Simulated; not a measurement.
# Na3Hg3N2: from a guess to a relaxed structure, part 3 of 3

The task: take a trial cell of Na3Hg3N2 to zero force and stress.

DFT PBE, scalar-relativistic, plane waves, PAW.

## Step 4: Final relaxation

The end of the coarse run is made exact in the group found at a tolerance of 0.06 Å and reduced to its primitive cell.

Contents of input.yaml:

```yaml
crystal:
  lattice:
    - [5.5787655847, 0.0, 0.0]
    - [0.0, 5.5787655847, 0.0]
    - [0.0, 0.0, 5.5787655847]
  atoms:
    - { symbol: Na, position: [0.0, 0.5, 0.5] }
    - { symbol: Na, position: [0.5, 0.0, 0.5] }
    - { symbol: Na, position: [0.5, 0.5, 0.0] }
    - { symbol: Hg, position: [0.5, 0.0, 0.0] }
    - { symbol: Hg, position: [0.0, 0.5, 0.0] }
    - { symbol: Hg, position: [0.0, 0.0, 0.5] }
    - { symbol: "N", position: [0.5, 0.5, 0.5] }
    - { symbol: "N", position: [0.0, 0.0, 0.0] }
basis:
  ecutwfc: 420
kpoints:
  mp_grid: { grid: [8, 8, 8] }
hamiltonian:
  xc: pbe
scf:
  occupations: { method: gaussian, width: 0.1 }
output:
  forces: true
  stress: true
  eigenvalues: true
relax:
  adjacent_minimum: "off"
  f_tol: 0.01
  max_steps: 80
  cell: { stress_tol: 0.05 }
```

On the command line:

```
$ dft run input.yaml --threads 1 --pin off --max-ram 2048MiB --backend cpu --events-out ev --progress --plain --runs-dir out
```

What it wrote:

```text
Warning: RAYON_NUM_THREADS=1 ignored (pool sized by the plan → 1); use --threads N
Engine: dft, aarch64-unknown-linux-gnu
Pseudopotentials: kind: paw
Pseudopotential: Na, paw, valence charge 9, recommended cutoff 420 eV (normal), Na.paw
Pseudopotential: Hg, paw, valence charge 20, recommended cutoff 420 eV (normal), Hg.paw
Pseudopotential: N, paw, valence charge 5, recommended cutoff 420 eV (normal), N.paw
Functional definition: PBE
  parameter kappa = 0.804
  parameter beta = 0.06672455060314922
  exchange = pbe_x(kappa = kappa, mu = beta*pi^2/3)
  correlation = pbe_c(beta = beta)
Crystal: 8 atoms, lattice volume = 173.626 Å³
Basis set: ecut = 420 eV, 3407 PW (Γ), exchange–correlation on 80×80×80 points (8 copies of the dense FFT grid, shifted against one another)
Bands: 59, of which v1, the nominal top of the filled ones, is band 49 counted from 1 (48 counted from 0)
Symmetry: 48 space group operations
Space group: Pm-3m (ITA 221), of the structure as read, at distance tolerance 5.6e-5 Å
k-points: 35 of 512
Non-local potential: Na, projectors of the file, l = 0: 3, l = 1: 2, l = 2: 1
Non-local potential: Hg, projectors of the file, l = 0: 3, l = 1: 2, l = 2: 2, l = 3: 1
Non-local potential: N, projectors of the file, l = 0: 2, l = 1: 2, l = 2: 1
PAW form: soft (Blöchl's): semilocal exchange-correlation on the pseudo side does not see the compensation charge
PAW one-centre angular grid: Na, 110 points (default); XC on 64 Gauss nodes
PAW one-centre angular grid: Hg, 590 points (default); XC on 64 Gauss nodes
PAW one-centre angular grid: N, 110 points (default); XC on 64 Gauss nodes
Initial density: superposition of atomic densities (neutral atoms: chi_scale 0, normalization atom), corrected by the library's trained network
Initial wavefunctions: pseudopotential atomic-orbital guess
Functional: x = pbe(κ = 0.804, μ = 0.2195149727645171), c = pbe(β = 0.06672455060314922)
SCF iter   1: F=—  HF=-46660.400870 eV  |F-HF|=—  |Δ(HF+E_count)|=         —  Δρ=4.28e-3  dr2=8.26e-2  ethr=1.77e-3  ⟨swp⟩=6.1  Hψ=7197  notcnv=0  defer=10
preconditioner: auto → Kerker (q_TF=auto, 2.476 Å⁻¹)  [metal: Δε(μ)=0.039 eV  Ē_g=9.366 eV  σ=0.100 eV  W_gap=0.21  n_scr=32 (ndim 8)  ℏωp=19.7 eV  f_vac=0.004  D(μ)=6.45/eV (n_scr^D=56)]
SCF iter   2: F=—  HF=-46660.397394 eV  |F-HF|=—  |Δ(HF+E_count)|=   3.48e-3  Δρ=2.24e-3  dr2=2.37e-2  ethr=8.52e-5  ⟨swp⟩=1.0  Hψ=2380  notcnv=0  defer=25
SCF iter   3: F=—  HF=-46660.395808 eV  |F-HF|=—  |Δ(HF+E_count)|=   1.59e-3  Δρ=9.68e-4  dr2=2.65e-3  ethr=2.44e-5  ⟨swp⟩=1.9  Hψ=2065  notcnv=0  defer=25
SCF iter   4: F=—  HF=-46660.395817 eV  |F-HF|=—  |Δ(HF+E_count)|=   9.72e-6  Δρ=2.81e-4  dr2=1.68e-4  ethr=2.74e-6  ⟨swp⟩=1.9  Hψ=2032  notcnv=0  defer=25
SCF iter   5: F=—  HF=-46660.395841 eV  |F-HF|=—  |Δ(HF+E_count)|=   2.31e-5  Δρ=1.16e-4  dr2=6.71e-5  ethr=1.74e-7  ⟨swp⟩=2.0  Hψ=2767  notcnv=0  defer=25
SCF iter   6: F=—  HF=-46660.395523 eV  |F-HF|=—  |Δ(HF+E_count)|=   3.17e-4  Δρ=4.02e-5  dr2=3.43e-6  ethr=6.92e-8  ⟨swp⟩=2.0  Hψ=3118  notcnv=0  defer=25
SCF iter   7: F=—  HF=-46660.395523 eV  |F-HF|=—  |Δ(HF+E_count)|=   3.14e-7  Δρ=2.00e-5  dr2=7.99e-7  ethr=3.54e-9  ⟨swp⟩=2.0  Hψ=3224  notcnv=0  defer=25
SCF iter   8: F=-46660.395523 eV  HF=-46660.395523 eV  |F-HF|=1.05e-8  |Δ(HF+E_count)|=   8.83e-8  Δρ=6.07e-6  dr2=6.74e-8  ethr=1.03e-10  ⟨swp⟩=8.2  Hψ=8964  notcnv=0
SCF 1 converged in 8 iterations: F = -46660.395523 eV  dr2 = 6.74e-8
relax step   1: F+E_penalty+E_count = -46660.39552329 eV  Δ(F+E_penalty+E_count) = +0.000e0 eV  max|allowed force component| = 6.163e-29 eV/Å  Δτ_max = 0.0000 Å  P = -0.119 GPa  Ω = 173.626 Å³  (8 SCF iters, dr2 threshold 1.00e-7 eV, accepted)
Crystal: 8 atoms, lattice volume = 172.856 Å³
Initial density: handed on by an earlier stage of this run
Initial wavefunctions: those handed on with the density
iter 1 solved again at ethr=9.42e-6 eV; its pass at ethr=3.10e-3 eV (dr2=9.14e-3 eV) is discarded
SCF iter   1: F=—  HF=-46660.397076 eV  |F-HF|=—  |Δ(HF+E_count)|=         —  Δρ=1.37e-3  dr2=9.19e-3  ethr=9.42e-6  ⟨swp⟩=1.2  Hψ=6188  notcnv=0
preconditioner: auto → Kerker (q_TF=auto, 2.478 Å⁻¹)  [metal: Δε(μ)=0.017 eV  Ē_g=9.334 eV  σ=0.100 eV  W_gap=0.09  n_scr=32 (ndim 8)  ℏωp=19.8 eV  f_vac=0.004  D(μ)=6.99/eV (n_scr^D=56)]
SCF iter   2: F=—  HF=-46660.396811 eV  |F-HF|=—  |Δ(HF+E_count)|=   2.66e-4  Δρ=6.20e-4  dr2=1.99e-3  ethr=9.42e-6  ⟨swp⟩=1.0  Hψ=2065  notcnv=0
SCF iter   3: F=—  HF=-46660.396725 eV  |F-HF|=—  |Δ(HF+E_count)|=   8.53e-5  Δρ=7.23e-5  dr2=1.44e-5  ethr=2.05e-6  ⟨swp⟩=1.0  Hψ=2065  notcnv=0
SCF iter   4: F=—  HF=-46660.396407 eV  |F-HF|=—  |Δ(HF+E_count)|=   3.18e-4  Δρ=4.59e-5  dr2=5.73e-6  ethr=1.49e-8  ⟨swp⟩=2.0  Hψ=3352  notcnv=0
SCF iter   5: F=—  HF=-46660.396406 eV  |F-HF|=—  |Δ(HF+E_count)|=   1.28e-6  Δρ=1.75e-5  dr2=6.14e-7  ethr=5.91e-9  ⟨swp⟩=2.0  Hψ=2865  notcnv=0
SCF iter   6: F=—  HF=-46660.396406 eV  |F-HF|=—  |Δ(HF+E_count)|=   1.50e-7  Δρ=5.00e-6  dr2=5.13e-8  ethr=6.33e-10  ⟨swp⟩=2.0  Hψ=2929  notcnv=0
SCF iter   7: F=-46660.396406 eV  HF=-46660.396406 eV  |F-HF|=9.09e-10  |Δ(HF+E_count)|=   9.58e-9  Δρ=1.36e-6  dr2=5.20e-9  ethr=3.66e-11  ⟨swp⟩=4.1  Hψ=5885  notcnv=0
SCF 2 converged in 7 iterations: F = -46660.396406 eV  dr2 = 5.20e-9
relax step   2: F+E_penalty+E_count = -46660.39640595 eV  Δ(F+E_penalty+E_count) = -8.827e-4 eV  max|allowed force component| = 1.074e-29 eV/Å  Δτ_max = 0.0000 Å  P = +0.005 GPa  Ω = 172.856 Å³  energy of the carried Pulay correction = +6.068e-4 eV  (7 SCF iters, dr2 threshold 3.55e-8 eV, accepted)
Initial wavefunctions: pseudopotential atomic-orbital guess (no wavefunctions were taken with the density)
iter 1 solved again at ethr=1.06e-6 eV; its pass at ethr=3.10e-3 eV (dr2=1.03e-3 eV) is discarded
SCF iter   1: F=—  HF=-46660.396079 eV  |F-HF|=—  |Δ(HF+E_count)|=         —  Δρ=2.31e-5  dr2=1.34e-6  ethr=1.06e-6  ⟨swp⟩=3.0  Hψ=12508  notcnv=0
eigensolver tolerance schedule: the retry pair's looser diagonalisation over-reported the residual by 769.36 of it (diagonalisation noise at 0.36 of the residual, at the tolerance the schedule requests for it); recorded, not acted on — ethr = c·dr2/N_el stays at c = 1.0e-1
preconditioner: auto → Kerker (q_TF=auto, 2.478 Å⁻¹)  [metal: Δε(μ)=0.018 eV  Ē_g=9.338 eV  σ=0.100 eV  W_gap=0.10  n_scr=32 (ndim 8)  ℏωp=19.8 eV  f_vac=0.004  D(μ)=6.88/eV (n_scr^D=56)]
SCF iter   2: F=—  HF=-46660.395754 eV  |F-HF|=—  |Δ(HF+E_count)|=   3.25e-4  Δρ=1.33e-5  dr2=3.64e-7  ethr=1.38e-9  ⟨swp⟩=2.3  Hψ=3677  notcnv=0
SCF iter   3: F=—  HF=-46660.395754 eV  |F-HF|=—  |Δ(HF+E_count)|=   3.43e-8  Δρ=8.42e-6  dr2=1.40e-7  ethr=3.75e-10  ⟨swp⟩=1.0  Hψ=2065  notcnv=0
SCF iter   4: F=—  HF=-46660.395754 eV  |F-HF|=—  |Δ(HF+E_count)|=   4.15e-8  Δρ=1.02e-6  dr2=1.45e-9  ethr=1.44e-10  ⟨swp⟩=2.0  Hψ=2315  notcnv=0
SCF iter   5: F=—  HF=-46660.395754 eV  |F-HF|=—  |Δ(HF+E_count)|=   1.30e-9  Δρ=3.68e-7  dr2=3.75e-10  ethr=1.49e-12  ⟨swp⟩=2.0  Hψ=3242  notcnv=0
SCF iter   6: F=-46660.395754 eV  HF=-46660.395754 eV  |F-HF|=2.91e-11  |Δ(HF+E_count)|=  2.18e-11  Δρ=1.38e-7  dr2=5.11e-11  ethr=1.00e-12  ⟨swp⟩=3.5  Hψ=6995  notcnv=0
SCF 3 converged in 6 iterations: F = -46660.395754 eV  dr2 = 5.11e-11
relax step   3: F+E_penalty+E_count = -46660.39575437 eV  Δ(F+E_penalty+E_count) = +6.516e-4 eV  max|allowed force component| = 2.100e-29 eV/Å  Δτ_max = 0.0000 Å  P = +0.001 GPa  Ω = 172.856 Å³  stress off target by 1.02e-3 GPa  SCF on the basis re-selected at this cell (its energy is not comparable with the rows above)  (6 SCF iters)
basis re-selected at this cell: Δ(F+E_penalty+E_count) = +6.516e-4 eV, ΔP = -0.004 GPa vs the last step (what re-selecting the basis moved, of the pressure what is left beyond the Pulay correction that the steps carried, after the strain that the cell walked since its last selection, with what the two solves' SCF thresholds leave and, on support functions, any second-order correction that the steps lacked; it is no measure of the basis error at this ecutwfc). This SCF's stress stands 1.02e-3 GPa from its target on what of the cell is left free (relax.cell.stress_tol is 5.00e-2 GPa) and its largest allowed force component is 2.10e-29 eV/Å (relax.f_tol is 1.00e-2 eV/Å): within both
SCF converged after 6 iterations
Free energy (F): -46660.395754 eV
Harris-Foulkes:  -46660.395754 eV  (|F-HF|=2.91e-11)
Internal energy: -46660.361337 eV  (E = F + TS)
E sigma→0 (E₀):  -46660.378546 eV
Entropy (-TS):   -0.034417 eV (-4.302 meV/atom)
Fermi energy:    7.145148 eV
--- Per-component energies (eV) ---
  E_band       = -2141.999106
  E_kinetic    = 2419.869201
  E_local      = -13583.102928  (includes V_loc(G=0)·N_el)
  E_nonlocal   = 656.889307
  E_hartree    = 5466.906255
  E_xc         = -893.634282
  E_vxc        = -1082.892621  (∫ρ·V_xc dr)
  E_paw        = -30877.361559  (= ΣΔE_a)
  E_vpaw       = -1486.577344  (= ΣTr[D̂ρ^β])
  E_aug_tail   = 0.002757  (compensation charges beyond the density's cutoff)
  E_ewald      = -9849.930088
  E_smearing   = -0.034417  (= −TS)
  E_closure    = 0.000000  (closes the sum)
  Σ components = -46660.395754   (vs F -46660.395754, Δ=0.00e0)
--- Forces (eV/Å), atoms counted from 1 ---
  atom   1  Na    -0.00000000    -0.00000000     0.00000000
  atom   2  Na    -0.00000000    -0.00000000     0.00000000
  atom   3  Na    -0.00000000     0.00000000    -0.00000000
  atom   4  Hg     0.00000000     0.00000000    -0.00000000
  atom   5  Hg     0.00000000    -0.00000000    -0.00000000
  atom   6  Hg    -0.00000000     0.00000000     0.00000000
  atom   7  N     -0.00000000     0.00000000    -0.00000000
  atom   8  N     -0.00000000    -0.00000000    -0.00000000
  max |Σ_I F_I| component: 1.45e-29 eV/Å
--- Stress (GPa, compression-positive) ---
        0.001024      -0.000000       0.000000
       -0.000000       0.001024      -0.000000
        0.000000      -0.000000       0.001024
  P = ⅓ Tr σ = 0.0010 GPa (0.010 kbar)
--- Band table (eV; the first three rows and the last of 35) ---
  k-point 0: bands = ["-107.5178", "-107.5178", "-107.5178", "-56.0265", "-56.0265", "-56.0265", "-56.0264", "-56.0264", "-56.0264", "-55.8485", "-55.8485", "-55.8485", "-44.6285", "-44.6276", "-44.6276", "-16.6176", "-16.6176", "-16.6176", "-16.6149", "-16.6149", "-16.6149", "-16.4462", "-16.4462", "-16.4462", "-5.3939", "-3.8840", "0.1838", "0.1838", "0.3698", "0.3698", "0.3698", "0.5073", "0.5365", "0.5365", "0.5365", "0.6860", "0.7695", "0.7695", "0.9278", "0.9278", "0.9278", "2.7028", "4.6964", "4.6964", "5.1041", "5.1041", "5.1041", "6.8143", "6.8143", "6.8143", "10.1797", "10.1797", "10.1797", "11.2757", "11.2757", "11.2757", "14.3232", "14.6812", "14.6812"]
  k-point 1: bands = ["-107.5178", "-107.5178", "-107.5178", "-56.0265", "-56.0265", "-56.0265", "-56.0264", "-56.0264", "-56.0264", "-55.8485", "-55.8485", "-55.8485", "-44.6284", "-44.6276", "-44.6276", "-16.6184", "-16.6175", "-16.6175", "-16.6158", "-16.6150", "-16.6150", "-16.4463", "-16.4462", "-16.4462", "-5.3820", "-3.8803", "0.1896", "0.1982", "0.3759", "0.3803", "0.3803", "0.5010", "0.5303", "0.5397", "0.5397", "0.6889", "0.7515", "0.7715", "0.9038", "0.9038", "0.9278", "2.6633", "4.0924", "4.7135", "5.1473", "5.1473", "5.8733", "6.8199", "6.8199", "6.8751", "10.0539", "10.1657", "10.1657", "11.0527", "11.1244", "11.1244", "14.4305", "14.7293", "14.7698"]
  k-point 2: bands = ["-107.5178", "-107.5178", "-107.5178", "-56.0266", "-56.0265", "-56.0265", "-56.0265", "-56.0265", "-56.0265", "-55.8485", "-55.8485", "-55.8485", "-44.6283", "-44.6277", "-44.6275", "-16.6203", "-16.6178", "-16.6172", "-16.6172", "-16.6153", "-16.6153", "-16.4467", "-16.4463", "-16.4463", "-5.3530", "-3.8714", "0.2019", "0.2356", "0.3931", "0.4069", "0.4069", "0.4828", "0.5130", "0.5532", "0.5532", "0.6619", "0.7393", "0.7766", "0.8393", "0.8393", "0.9279", "2.5741", "3.5365", "4.7567", "5.2555", "5.2555", "6.8306", "6.8306", "6.8530", "7.0366", "9.8066", "10.1267", "10.1267", "10.6036", "10.8099", "10.8099", "13.9967", "14.8445", "14.8445"]
  k-point 34: bands = ["-107.5178", "-107.5178", "-107.5178", "-56.0270", "-56.0270", "-56.0270", "-56.0260", "-56.0260", "-56.0260", "-55.8494", "-55.8480", "-55.8480", "-44.6276", "-44.6276", "-44.6276", "-16.6292", "-16.6292", "-16.6292", "-16.6147", "-16.6147", "-16.6147", "-16.4622", "-16.4400", "-16.4400", "-5.1461", "-3.8243", "0.3351", "0.3351", "0.3351", "0.3544", "0.3614", "0.3614", "0.3614", "0.5461", "0.5461", "0.6748", "0.6748", "0.6748", "0.8100", "0.8100", "0.8100", "3.2144", "3.2144", "3.2144", "5.9136", "5.9136", "5.9136", "8.0279", "8.0279", "8.0279", "8.9871", "8.9871", "8.9871", "9.4682", "12.6261", "13.5845", "13.5845", "13.5845", "14.2224"]
--- Relaxed structure (2 steps of the walk, 2 accepted, 1 SCFs on fresh bases) ---
  F+E_penalty+E_count = -46660.39575437 eV   max|allowed force component| = 2.100e-29 eV/Å   (the final SCF, on the basis selected at the relaxed cell)
  cell:  # Å, volume = 172.8560 Å³
    - [5.570508431044943, -3.209883240645393e-35, 6.419766481290786e-35]
    - [-3.209883240645393e-35, 5.570508431044943, 0.0]
    - [6.419766481290786e-35, 0.0, 5.570508431044943]
  atoms:
    - { symbol: Na, position: [-5.7827068619023965e-46, 0.5, 0.5] }
    - { symbol: Na, position: [0.5, 1.1016300896028127e-45, 0.5] }
    - { symbol: Na, position: [0.5, 0.5, 1.8315521090613284e-46] }
    - { symbol: Hg, position: [0.5, -2.11200865104719e-46, 1.569848352472651e-47] }
    - { symbol: Hg, position: [-1.3318229525462693e-45, 0.5, -6.802908785571064e-47] }
    - { symbol: Hg, position: [-1.0595233543600202e-45, 2.911677666516654e-46, 0.5] }
    - { symbol: N, position: [0.5, 0.5, 0.5] }
    - { symbol: N, position: [-7.457264596454813e-46, -4.623852065192833e-46, 1.5699020274394765e-47] }
```

It took 63 s on 1 thread of Arm Neoverse V1, shared host; peak memory 0.56 GiB.

Step by step:

```
step  E - E(step 1) (eV/cell)  largest force component (eV/Å)  pressure (GPa)  volume (Å³)
   1                   0.0000                          0.0000           -0.12       173.63
   2                  -0.0009                          0.0000            0.00       172.86
   3                  -0.0002                          0.0000            0.00       172.86
```

Step 1 is the start. Step 3 repeats the geometry before it on a plane-wave basis chosen anew for that cell, so its energy need not be comparable with the rows above.

|  | before | after | change |
| --- | --- | --- | --- |
| a (Å) | 5.579 | 5.571 | -0.1 % |
| b (Å) | 5.579 | 5.571 | -0.1 % |
| c (Å) | 5.579 | 5.571 | -0.1 % |
| volume (Å³/atom) | 21.70 | 21.61 | -0.4 % |
| shortest distance (Å) | 2.789 | 2.785 | -0.1 % |
| space group (0.01 Å) | Pm-3m | Pm-3m | same |

Forces and stress were held to the start's 48 operations: a distortion of lower symmetry was not tested.

## Step 5: Summary of results

This closing draws on all 3 parts. Changes of volume or cell count from the first structure of part 1.

| quantity | value |
| --- | --- |
| symmetry at the end (tolerance 0.05 Å) | space group Pm-3m (No. 221) |
| conventional cell | a = 5.571 Å, b = 5.571 Å, c = 5.571 Å, α = 90.00°, β = 90.00°, γ = 90.00° |
| volume | 21.61 Å³/atom |
| energy over the elements (uncorrected; H, N, O, F and Cl as molecules) | +0.90 eV/atom |
| gap on the mesh | none (metal) |

The space group Pm-3m (No. 221) is kept, and the volume per atom grows by 78.0 % from the first guess. The formation energy is positive, so the separate elements lie lower. No finished test with a distortion of lower symmetry is shown, so the end may be a saddle point. Spin-orbit coupling is left out for Hg. The final runs have no spin polarisation, so no magnetic state was tried and one may lie lower.
